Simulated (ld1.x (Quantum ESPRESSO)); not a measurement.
# Pseudopotential generation for magnesium: TM, LDA (PW92)

Do these settings give a usable potential? It is generated, then checked for transferability, scattering, ghosts and hardness.

Program: ld1.x (Quantum ESPRESSO) 7.5. Reference atom: LDA (PW92), scalar-relativistic, spherical and spin-unpolarised. All values are calculated.

## Step 1: The design

Typed settings, in words:

```
element                        : magnesium (Mg, Z = 12)
type                           : norm-conserving Troullier–Martins (Kleinman–Bylander form)
frozen core                    : [He]
valence charge                 : 10
reference configuration        : 2s2 2p6 3s2 3p0
partial waves                  : 2s (bound): rc 0.80 bohr; 2p (bound): rc 0.80 bohr; 3d channel at 0.25 Ry: rc 0.65 bohr
occupied shells without a wave : 3s
local potential                : all-electron potential smoothed inside 0.55 bohr (lloc = -1)
core correction                : not asked for
```

The outer shells as boxes (Hund's rule for the drawing; the calculation is spin-unpolarised):

```
[He] core
2s [↑↓]
2p [↑↓][↑↓][↑↓]
3s [↑↓]
3p [  ][  ][  ]
```

An earlier all-electron run gives the scale for the radii.

All-electron outer shells of the reference configuration (LDA (PW92), scalar-relativistic, ld1.x):

```json
{"shell": "1s", "level (eV)": "-1253.42", "outermost node (bohr)": "–", "outermost maximum (bohr)": "0.09"}
{"shell": "2s", "level (eV)": "-79.30", "outermost node (bohr)": "0.18", "outermost maximum (bohr)": "0.55"}
{"shell": "2p", "level (eV)": "-46.73", "outermost node (bohr)": "–", "outermost maximum (bohr)": "0.48"}
{"shell": "3s", "level (eV)": "-4.78", "outermost node (bohr)": "0.90", "outermost maximum (bohr)": "2.53"}
{"shell": "3p", "level (eV)": "-1.37", "outermost node (bohr)": "0.96", "outermost maximum (bohr)": "3.50"}
```

## Step 2: Generating the potential

Mg.in reads:

```
 &input
   title='Mg', zed=12., rel=1, dft='PW', iswitch=3,
   config='[Ne] 3s2 3p0 3d-2',
   nld=3, rlderiv=0.90, eminld=-8.0, emaxld=5.0, deld=0.04
 /
 &inputp
   pseudotype=2, tm=.true., lloc=-1, rcloc=0.55,
   nlcc=.false.,
   file_pseudopw='Mg.UPF', file_wfcaegen='ae.wfc', file_wfcncgen='nc.wfc', file_beta='beta', file_chi='chi'
 /
3
2S  1  0   2.00   0.00  0.80  0.80  0.0
2P  2  1   6.00   0.00  0.80  0.80  0.0
3D  3  2  -2.00   0.25  0.65  0.65  0.0
 &test
   configts(1)='2s2 2p6 3s2 3p0'
 /
```

Run with:

```bash
ld1.x < Mg.in > Mg.out
```

The output, Mg.out (without the banner and most projector matrices):

```text
     Program LD1 v.7.5
     --------------------------- All-electron run ----------------------------

     Mg
     scalar relativistic calculation

     atomic number is 12.00
     dft =PW   lsd =0 sic =0 latt =0  beta=0.20 tr2=1.0E-14
     Exchange-correlation= PW
                           (   1   4   0   0   0   0   0)
     mesh =1129 r(mesh) = 100.99726 a.u. xmin = -7.00 dx = 0.01250
     1 Ry =  13.60569312 eV, c = 137.03599908

     n l     nl                  e(Ry)          e(Ha)          e(eV)
     1 0     1S 1( 2.00)       -92.1249       -46.0625     -1253.4232
     2 0     2S 1( 2.00)        -5.8282        -2.9141       -79.2969
     2 1     2P 1( 6.00)        -3.4343        -1.7171       -46.7260
     3 0     3S 1( 2.00)        -0.3515        -0.1757        -4.7819
     3 1     3P 1( 0.00)        -0.1010        -0.0505        -1.3739

     final scf error:  2.4E-15 reached in  23 iterations

     Etot =    -398.912282 Ry,    -199.456141 Ha,   -5427.478089 eV

     Ekin =     398.890850 Ry,     199.445425 Ha,    5427.186490 eV
     Encl =    -958.465253 Ry,    -479.232626 Ha,  -13040.584101 eV
     Eh   =     191.619128 Ry,      95.809564 Ha,    2607.111046 eV
     Exc  =     -30.957006 Ry,     -15.478503 Ha,    -421.191524 eV

     normalization and overlap integrals

     s(1S/1S) =  1.000000  <r> =   0.1311  <r2> =    0.0232  r(max) =   0.0854
     s(2S/2S) =  1.000000  <r> =   0.7008  <r2> =    0.5922  r(max) =   0.5502
     s(2P/2P) =  1.000000  <r> =   0.6908  <r2> =    0.6145  r(max) =   0.4796
     s(3S/3S) =  1.000000  <r> =   3.1315  <r2> =   11.5288  r(max) =   2.5284
     s(3P/3P) =  1.000000  <r> =   4.5280  <r2> =   24.7049  r(max) =   3.4994

     ------------------------ End of All-electron run ------------------------

     --------------------- Generating NC pseudopotential ---------------------

      Generating local potential from pseudized AE potential:
      Matching radius rcloc =   0.5500

      Local pseudo, rcloc= 0.543 Estimated cut-off energy=    80.86 Ry

      Wfc   2S  rcut= 0.791  Using Troullier-Martins method

      Wfc   2P  rcut= 0.791  Using Troullier-Martins method

      Wfc   3D  rcut= 0.647  Using Troullier-Martins method

     ------------------- End of pseudopotential generation -------------------

     [... the all-electron block is printed once more ...]


     Computing logarithmic derivative in   0.90155
     Computing logarithmic derivative in   0.90155
     Computing the partial wave expansion
     R is outside the sphere for l=    0 j= 0.00
     R is outside the sphere for l=    1 j= 0.00
     R is outside the sphere for l=    2 j= 0.00

     ---------------------- Testing the pseudopotential ----------------------

     Mg
     scalar relativistic calculation

     atomic number is 12.00   valence charge is 10.00
     dft =PW   lsd =0 sic =0 latt =0  beta=0.20 tr2=1.0E-14
     mesh =1129 r(mesh) = 100.99726 xmin = -7.00 dx = 0.01250

     n l     nl             e AE (Ry)        e PS (Ry)    De AE-PS (Ry)
     1 0     2S   1( 2.00)       -5.82821       -5.82830        0.00009
     2 1     2P   1( 6.00)       -3.43430       -3.43437        0.00007
     2 0     3S   1( 2.00)       -0.35146       -0.35321        0.00175
     3 1     3P   1( 0.00)       -0.10098       -0.10071       -0.00027

     eps = 7.2E-15  iter = 19

     Etot =    -398.912282 Ry,    -199.456141 Ha,   -5427.478089 eV
     Etotps =  -125.948265 Ry,     -62.974132 Ha,   -1713.613442 eV

     Ekin =      94.329540 Ry,      47.164770 Ha,    1283.418768 eV
     Encl =    -296.758361 Ry,    -148.379180 Ha,   -4037.603191 eV
     Ehrt =      98.163732 Ry,      49.081866 Ha,    1335.585614 eV
     Ecxc =     -16.410891 Ry,      -8.205445 Ha,    -223.281546 eV
     Epseu=      -5.272285 Ry,      -2.636142 Ha,     -71.733087 eV

     ---------------------- End of pseudopotential test ----------------------
```

It took 0.96 s on 1 thread of Neoverse-V2, shared host. This counts the later configuration tests of the new file too.

All-electron and pseudo partial waves u(r) = r·R(r), from the program's wave files:

| r (bohr) | 2p AE | 2p PS | 2s AE | 2s PS |
| --- | --- | --- | --- | --- |
| 0.040 | 0.0676 | 0.0294 | -0.4908 | 0.1115 |
| 0.080 | 0.2150 | 0.1143 | -0.5472 | 0.2228 |
| 0.120 | 0.3889 | 0.2456 | -0.3879 | 0.3336 |
| 0.160 | 0.5603 | 0.4088 | -0.1364 | 0.4437 |
| 0.200 | 0.7146 | 0.5866 | 0.1385 | 0.5526 |
| 0.240 | 0.8450 | 0.7609 | 0.3995 | 0.6597 |
| 0.280 | 0.9499 | 0.9157 | 0.6286 | 0.7638 |
| 0.320 | 1.0298 | 1.0396 | 0.8183 | 0.8633 |
| 0.360 | 1.0870 | 1.1273 | 0.9677 | 0.9559 |
| 0.400 | 1.1240 | 1.1790 | 1.0790 | 1.0386 |
| 0.440 | 1.1438 | 1.1996 | 1.1566 | 1.1082 |
| 0.480 | 1.1493 | 1.1964 | 1.2049 | 1.1618 |
| 0.520 | 1.1430 | 1.1771 | 1.2287 | 1.1970 |
| 0.560 | 1.1272 | 1.1483 | 1.2326 | 1.2130 |
| 0.600 | 1.1041 | 1.1148 | 1.2205 | 1.2105 |
| 0.640 | 1.0751 | 1.0794 | 1.1958 | 1.1919 |
| 0.680 | 1.0418 | 1.0430 | 1.1615 | 1.1604 |
| 0.720 | 1.0054 | 1.0056 | 1.1201 | 1.1199 |
| 0.760 | 0.9668 | 0.9668 | 1.0736 | 1.0736 |
| 0.800 | 0.9269 | 0.9269 | 1.0238 | 1.0238 |
| 0.840 | 0.8862 | 0.8862 | 0.9720 | 0.9720 |
| 0.880 | 0.8454 | 0.8454 | 0.9192 | 0.9192 |
| 0.920 | 0.8047 | 0.8047 | 0.8665 | 0.8665 |
| 0.960 | 0.7646 | 0.7646 | 0.8143 | 0.8143 |
| 1.000 | 0.7253 | 0.7253 | 0.7633 | 0.7633 |
| 1.040 | 0.6871 | 0.6871 | 0.7139 | 0.7139 |

## Step 3: Testing the new file in other configurations

Mg.test.in reads:

```
 &input
   title='Mg', zed=12., rel=1, dft='PW', iswitch=2,
   config='[Ne] 3s2 3p0 3d-2'
 /
 &test
   file_pseudo='Mg.UPF', nconf=10,
   configts(1)='2s2 2p6 3s2 3p0',
   configts(2)='2s2 2p6 3s1 3p0',
   configts(3)='2s2 2p6 3s0 3p0',
   configts(4)='2s2 2p6 3s1.5 3p0',
   configts(5)='2s1 2p6 3s2 3p0',
   configts(6)='2s2 2p6 3s0 3p1',
   configts(7)='2s2 2p5 3s2 3p0',
   configts(8)='2s2 2p6 3s1 3p1',
   configts(9)='2s2 2p6 3s1 3p0', lsdts(9)=1,
   configts(10)='2s2 2p6 3s1.5 3p0', lsdts(10)=1
 /
```

Run with:

```bash
ld1.x < Mg.test.in > Mg.test.out
```

Mg.test.out, the pseudopotential blocks:

```text
     ---------------------- Testing the pseudopotential ----------------------

     Mg
     scalar relativistic calculation

     atomic number is 12.00   valence charge is 10.00
     dft =PW   lsd =0 sic =0 latt =0  beta=0.20 tr2=1.0E-14
     mesh =1129 r(mesh) = 100.99726 xmin = -7.00 dx = 0.01250

     n l     nl             e AE (Ry)        e PS (Ry)    De AE-PS (Ry)
     1 0     2S   1( 2.00)       -5.82821       -5.82830        0.00009
     2 1     2P   1( 6.00)       -3.43430       -3.43437        0.00007
     2 0     3S   1( 2.00)       -0.35146       -0.35321        0.00175
     3 1     3P   1( 0.00)       -0.10098       -0.10071       -0.00027

     eps = 7.9E-15  iter = 19

     Etot =    -398.912282 Ry,    -199.456141 Ha,   -5427.478089 eV
     Etotps =  -125.948265 Ry,     -62.974132 Ha,   -1713.613442 eV

     Ekin =      94.329539 Ry,      47.164770 Ha,    1283.418767 eV
     Encl =    -296.758361 Ry,    -148.379180 Ha,   -4037.603191 eV
     Ehrt =      98.163732 Ry,      49.081866 Ha,    1335.585615 eV
     Ecxc =     -16.410891 Ry,      -8.205445 Ha,    -223.281546 eV
     Epseu=      -5.272285 Ry,      -2.636142 Ha,     -71.733087 eV

     ---------------------- End of pseudopotential test ----------------------

     ---------------------- Testing the pseudopotential ----------------------

     Mg
     [...]
     n l     nl             e AE (Ry)        e PS (Ry)    De AE-PS (Ry)
     1 0     2S   1( 2.00)       -6.49798       -6.50041        0.00243
     2 1     2P   1( 6.00)       -4.10303       -4.10556        0.00254
     2 0     3S   1( 1.00)       -0.84681       -0.85013        0.00333
     3 1     3P   1( 0.00)       -0.52621       -0.52619       -0.00002

     eps = 6.7E-15  iter = 13

     Etot =    -398.319308 Ry,    -199.159654 Ha,   -5419.410270 eV
     Etotps =  -125.352782 Ry,     -62.676391 Ha,   -1705.511490 eV
     dEtot_ae =       0.592974 Ry
     dEtot_ps =       0.595483 Ry,   Delta E=      -0.002509 Ry

     [...]
     ---------------------- End of pseudopotential test ----------------------

     ---------------------- Testing the pseudopotential ----------------------

     Mg
     [...]
     n l     nl             e AE (Ry)        e PS (Ry)    De AE-PS (Ry)
     1 0     2S   1( 2.00)       -7.31005       -7.31607        0.00602  !
     2 1     2P   1( 6.00)       -4.91253       -4.91898        0.00645  !
     2 0     3S   1( 0.00)       -1.31745       -1.32355        0.00610  !
     3 1     3P   1( 0.00)       -0.92631       -0.92688        0.00058

     eps = 6.2E-17  iter =  7

     Etot =    -397.213642 Ry,    -198.606821 Ha,   -5404.366921 eV
     Etotps =  -124.242664 Ry,     -62.121332 Ha,   -1690.407563 eV
     dEtot_ae =       1.698640 Ry
     dEtot_ps =       1.705601 Ry,   Delta E=      -0.006961 Ry

     [...]
     ---------------------- End of pseudopotential test ----------------------

     ---------------------- Testing the pseudopotential ----------------------

     Mg
     [...]
     n l     nl             e AE (Ry)        e PS (Ry)    De AE-PS (Ry)
     1 0     2S   1( 2.00)       -6.14285       -6.14399        0.00114
     2 1     2P   1( 6.00)       -3.74853       -3.74970        0.00117
     2 0     3S   1( 1.50)       -0.58989       -0.59237        0.00247
     3 1     3P   1( 0.00)       -0.30214       -0.30197       -0.00017

     eps = 4.0E-15  iter = 16

     Etot =    -398.677880 Ry,    -199.338940 Ha,   -5424.288895 eV
     Etotps =  -125.712807 Ry,     -62.856403 Ha,   -1710.409868 eV
     dEtot_ae =       0.234401 Ry
     dEtot_ps =       0.235458 Ry,   Delta E=      -0.001057 Ry

     [...]
     ---------------------- End of pseudopotential test ----------------------

     ---------------------- Testing the pseudopotential ----------------------

     Mg
     [...]
     n l     nl             e AE (Ry)        e PS (Ry)    De AE-PS (Ry)
     1 0     2S   1( 1.00)       -7.57872       -7.57929        0.00057
     2 1     2P   1( 6.00)       -5.19898       -5.20024        0.00127
     2 0     3S   1( 2.00)       -1.05028       -1.05477        0.00449
     3 1     3P   1( 0.00)       -0.66596       -0.66392       -0.00204

     eps = 4.0E-15  iter = 10

     Etot =    -392.229789 Ry,    -196.114894 Ha,   -5336.558136 eV
     Etotps =  -119.265224 Ry,     -59.632612 Ha,   -1622.686032 eV
     dEtot_ae =       6.682493 Ry
     dEtot_ps =       6.683041 Ry,   Delta E=      -0.000548 Ry

     [...]
     ---------------------- End of pseudopotential test ----------------------

     ---------------------- Testing the pseudopotential ----------------------

     Mg
     [...]
     n l     nl             e AE (Ry)        e PS (Ry)    De AE-PS (Ry)
     1 0     2S   1( 2.00)       -6.62975       -6.63600        0.00625  !
     2 1     2P   1( 6.00)       -4.23305       -4.24008        0.00704  !
     2 0     3S   1( 0.00)       -0.90395       -0.90865        0.00470
     3 1     3P   1( 1.00)       -0.57865       -0.57964        0.00099

     eps = 3.7E-16  iter = 10

     Etot =    -397.996649 Ry,    -198.998324 Ha,   -5415.020267 eV
     Etotps =  -125.026605 Ry,     -62.513302 Ha,   -1701.073620 eV
     dEtot_ae =       0.915633 Ry
     dEtot_ps =       0.921660 Ry,   Delta E=      -0.006027 Ry

     [...]
     ---------------------- End of pseudopotential test ----------------------

     ---------------------- Testing the pseudopotential ----------------------

     Mg
     [...]
     n l     nl             e AE (Ry)        e PS (Ry)    De AE-PS (Ry)
     1 0     2S   1( 2.00)       -7.60542       -7.60447       -0.00095
     2 1     2P   1( 5.00)       -5.24272       -5.22930       -0.01342  !
     2 0     3S   1( 2.00)       -1.05038       -1.05495        0.00456
     3 1     3P   1( 0.00)       -0.66726       -0.66429       -0.00297

     eps = 5.0E-15  iter = 13

     Etot =    -394.601147 Ry,    -197.300574 Ha,   -5368.822115 eV
     Etotps =  -121.642349 Ry,     -60.821175 Ha,   -1655.028474 eV
     dEtot_ae =       4.311135 Ry
     dEtot_ps =       4.305916 Ry,   Delta E=       0.005219 Ry

     [...]
     ---------------------- End of pseudopotential test ----------------------

     ---------------------- Testing the pseudopotential ----------------------

     Mg
     [...]
     n l     nl             e AE (Ry)        e PS (Ry)    De AE-PS (Ry)
     1 0     2S   1( 2.00)       -5.97997       -5.98287        0.00290
     2 1     2P   1( 6.00)       -3.58486       -3.58816        0.00329
     2 0     3S   1( 1.00)       -0.42373       -0.42663        0.00289
     3 1     3P   1( 1.00)       -0.15627       -0.15661        0.00034

     eps = 3.1E-15  iter = 19

     Etot =    -398.653474 Ry,    -199.326737 Ha,   -5423.956829 eV
     Etotps =  -125.687179 Ry,     -62.843589 Ha,   -1710.061183 eV
     dEtot_ae =       0.258808 Ry
     dEtot_ps =       0.261086 Ry,   Delta E=      -0.002278 Ry

     [...]
     ---------------------- End of pseudopotential test ----------------------

     ---------------------- Testing the pseudopotential ----------------------

     Mg
     [...]
     n l     nl             e AE (Ry)        e PS (Ry)    De AE-PS (Ry)
     1 0     2S   1( 1.00)       -6.49591       -6.49851        0.00260
     2 1     2P   1( 3.00)       -4.10162       -4.10471        0.00310
     2 0     3S   1( 1.00)       -0.88199       -0.88538        0.00339
     3 1     3P   1( 0.00)       -0.55465       -0.55464       -0.00001
     1 0     2S   2( 1.00)       -6.48619       -6.48846        0.00227
     2 1     2P   2( 3.00)       -4.09025       -4.09226        0.00201
     2 0     3S   2( 0.00)       -0.77368       -0.77704        0.00336
     3 1     3P   2( 0.00)       -0.46301       -0.46307        0.00007

     eps = 7.1E-15  iter = 13

     Etot =    -398.343591 Ry,    -199.171796 Ha,   -5419.740660 eV
     Etotps =  -125.377089 Ry,     -62.688544 Ha,   -1705.842195 eV
     dEtot_ae =       0.568691 Ry
     dEtot_ps =       0.571176 Ry,   Delta E=      -0.002486 Ry

     [...]
     ---------------------- End of pseudopotential test ----------------------

     ---------------------- Testing the pseudopotential ----------------------

     Mg
     [...]
     n l     nl             e AE (Ry)        e PS (Ry)    De AE-PS (Ry)
     1 0     2S   1( 1.00)       -6.14353       -6.14474        0.00121
     2 1     2P   1( 3.00)       -3.74951       -3.75092        0.00141
     2 0     3S   1( 1.00)       -0.60621       -0.60871        0.00250
     3 1     3P   1( 0.00)       -0.31451       -0.31432       -0.00018
     1 0     2S   2( 1.00)       -6.13927       -6.14034        0.00107
     2 1     2P   2( 3.00)       -3.74460       -3.74553        0.00093
     2 0     3S   2( 0.50)       -0.56948       -0.57192        0.00245
     3 1     3P   2( 0.00)       -0.28670       -0.28654       -0.00015

     eps = 4.6E-15  iter = 15

     Etot =    -398.682442 Ry,    -199.341221 Ha,   -5424.350963 eV
     Etotps =  -125.717374 Ry,     -62.858687 Ha,   -1710.472005 eV
     dEtot_ae =       0.229840 Ry
     dEtot_ps =       0.230891 Ry,   Delta E=      -0.001052 Ry

     [...]
     ---------------------- End of pseudopotential test ----------------------
```

Energies count from the reference configuration 2s2 2p6 3s2 3p0; the error is all-electron less pseudo. Spin-polarised rows fill open shells by Hund's rule and count from the unpolarised reference.

```tsv
valence configuration	charge	ΔE all-electron (eV)	error AE − PS (meV)
2s2 2p6 3s1 3p0	+1	8.068	-34
2s2 2p6 3s0 3p0	+2	23.111	-95
2s2 2p6 3s1.5 3p0	+0.5	3.189	-14
2s1 2p6 3s2 3p0	+1	90.920	-7.5
2s2 2p6 3s0 3p1	+1	12.458	-82
2s2 2p5 3s2 3p0	+1	58.656	+71
2s2 2p6 3s1 3p1	0	3.521	-31
2s2 2p6 3s1 3p0 (spin-polarised)	+1	7.737	-34
2s2 2p6 3s1.5 3p0 (spin-polarised)	+0.5	3.127	-14
```

## Step 4: Logarithmic derivatives

Taken from the files of the generation run. The phase is arctan(r·u′/u) with u = r·R, unwrapped, with energies in Ry. A pole is an energy at which the radial function vanishes at the test radius. The pseudo phase is shifted by a multiple of π to meet the all-electron one at the reference energy. Levels narrower than the energy grid can be missing from the poles. The last column is the largest difference on the grid between −1 and +1 Ry.

| channel | radius (bohr) | reference (Ry) | poles AE | poles PS | window around the reference with phases within 0.05 rad (Ry) | largest difference near zero (rad) |
| --- | --- | --- | --- | --- | --- | --- |
| s | 0.90 | -5.83 | -0.11 | -0.19 | the whole range | 0.004 |
| p | 0.90 | -3.43 | 0.84 | 0.88 | the whole range | 0.002 |
| d | 0.90 | 0.25 | none | none | the whole range | 0.000 |

Phases (rad) along the scan:

| E (Ry) | s AE | s PS | p AE | p PS |
| --- | --- | --- | --- | --- |
| -8.00 | 0.090 | 0.087 | 0.933 | 0.934 |
| -7.52 | -0.160 | -0.162 | 0.873 | 0.875 |
| -7.04 | -0.416 | -0.417 | 0.797 | 0.799 |
| -6.56 | -0.648 | -0.649 | 0.699 | 0.700 |
| -6.08 | -0.841 | -0.841 | 0.567 | 0.568 |
| -5.60 | -0.992 | -0.992 | 0.389 | 0.390 |
| -5.12 | -1.110 | -1.110 | 0.153 | 0.154 |
| -4.64 | -1.202 | -1.203 | -0.137 | -0.136 |
| -4.16 | -1.276 | -1.276 | -0.443 | -0.443 |
| -3.68 | -1.335 | -1.336 | -0.718 | -0.718 |
| -3.20 | -1.384 | -1.385 | -0.934 | -0.934 |
| -2.72 | -1.425 | -1.427 | -1.096 | -1.096 |
| -2.24 | -1.460 | -1.462 | -1.217 | -1.217 |
| -1.76 | -1.491 | -1.493 | -1.309 | -1.308 |
| -1.28 | -1.517 | -1.520 | -1.381 | -1.380 |
| -0.80 | -1.541 | -1.544 | -1.438 | -1.437 |
| -0.32 | -1.562 | -1.565 | -1.485 | -1.483 |
| 0.16 | -1.581 | -1.585 | -1.524 | -1.522 |
| 0.64 | -1.599 | -1.603 | -1.558 | -1.556 |
| 1.12 | -1.615 | -1.620 | -1.588 | -1.585 |
| 1.60 | -1.631 | -1.636 | -1.614 | -1.611 |
| 2.08 | -1.645 | -1.651 | -1.638 | -1.634 |
| 2.56 | -1.659 | -1.665 | -1.659 | -1.656 |
| 3.04 | -1.672 | -1.679 | -1.680 | -1.675 |
| 3.52 | -1.684 | -1.692 | -1.699 | -1.694 |
| 4.00 | -1.696 | -1.705 | -1.717 | -1.712 |
| 4.48 | -1.708 | -1.718 | -1.735 | -1.729 |
| 4.96 | -1.720 | -1.731 | -1.752 | -1.745 |

## Step 5: Plane-wave convergence, by spherical Bessel functions

This step uses the generator's waves and projectors in a separate script. Basis: spherical Bessel functions vanishing at 20 bohr, q² up to the cutoff; potential fixed at the reference.

All-electron valence levels (Ry): 2s -5.8282, 3s -0.3515, 2p -3.4343, 3p -0.1010. The lowest levels of each channel (Ry) by cutoff; the last column sums, over occupied levels, occupation times the distance from the level at 400 Ry. A positive value at high cutoff is not a bound level.

| cutoff (Ry) | s #1 | s #2 | p #1 | p #2 | d #1 | f #1 | Σ f·Δε (mRy) |
| --- | --- | --- | --- | --- | --- | --- | --- |
| 8 | -4.5029 | -0.2579 | -0.4961 | 0.0061 | 0.0549 | 0.1094 | 20478.2 |
| 15 | -5.3872 | -0.3183 | -0.8449 | -0.0144 | 0.0549 | 0.1094 | 16495.8 |
| 25 | -5.7149 | -0.3461 | -1.2493 | -0.0329 | 0.0549 | 0.1094 | 13358.5 |
| 40 | -5.7469 | -0.3502 | -1.7447 | -0.0515 | 0.0549 | 0.1094 | 10313.8 |
| 55 | -5.7617 | -0.3506 | -2.1855 | -0.0658 | 0.0549 | 0.1094 | 7638.7 |
| 90 | -5.8124 | -0.3525 | -2.9090 | -0.0867 | 0.0549 | 0.1094 | 3192.5 |
| 120 | -5.8254 | -0.3529 | -3.2540 | -0.0959 | 0.0549 | 0.1094 | 1095.6 |
| 180 | -5.8270 | -0.3530 | -3.4218 | -0.1003 | 0.0549 | 0.1094 | 85.3 |
| 230 | -5.8286 | -0.3532 | -3.4341 | -0.1007 | 0.0549 | 0.1094 | 8.0 |
| 260 | -5.8291 | -0.3532 | -3.4343 | -0.1007 | 0.0549 | 0.1094 | 6.2 |
| 400 | -5.8294 | -0.3532 | -3.4352 | -0.1007 | 0.0549 | 0.1094 | 0.0 |

The sum stays within 10 mRy from 230 Ry and within 1 mRy only somewhere over 300 Ry. The sum leaves out empty levels, which can need more. Ghost test: no level below the all-electron spectrum of its channel (s, p, d, f tested).

## Step 6: Outcome

```
                                                quantity                         value
               cutoffs for 10 and 1 mRy, occupied levels        230 Ry and over 300 Ry
                                            bound ghosts                    none found
                       largest miss of a reference level                   24 meV (3s)
         largest test error (AE − PS), unpolarised tests  -95 meV, for 2s2 2p6 3s0 3p0
largest phase difference near zero energy, channels read                     0.004 rad
```

What this shows: By total energies transferability is fair: the largest error is 95 meV on 23.1 eV, for 2s2 2p6 3s0 3p0. The potential is very hard: the looser tolerance needs 230 Ry. The tighter tolerance needs over 300 Ry, and converged work needs a cutoff nearer that. No bound ghost shows below the valence levels. Near zero energy the phases of the channels with partial waves agree within 0.004 rad. All of this concerns the isolated atom, not yet a solid.
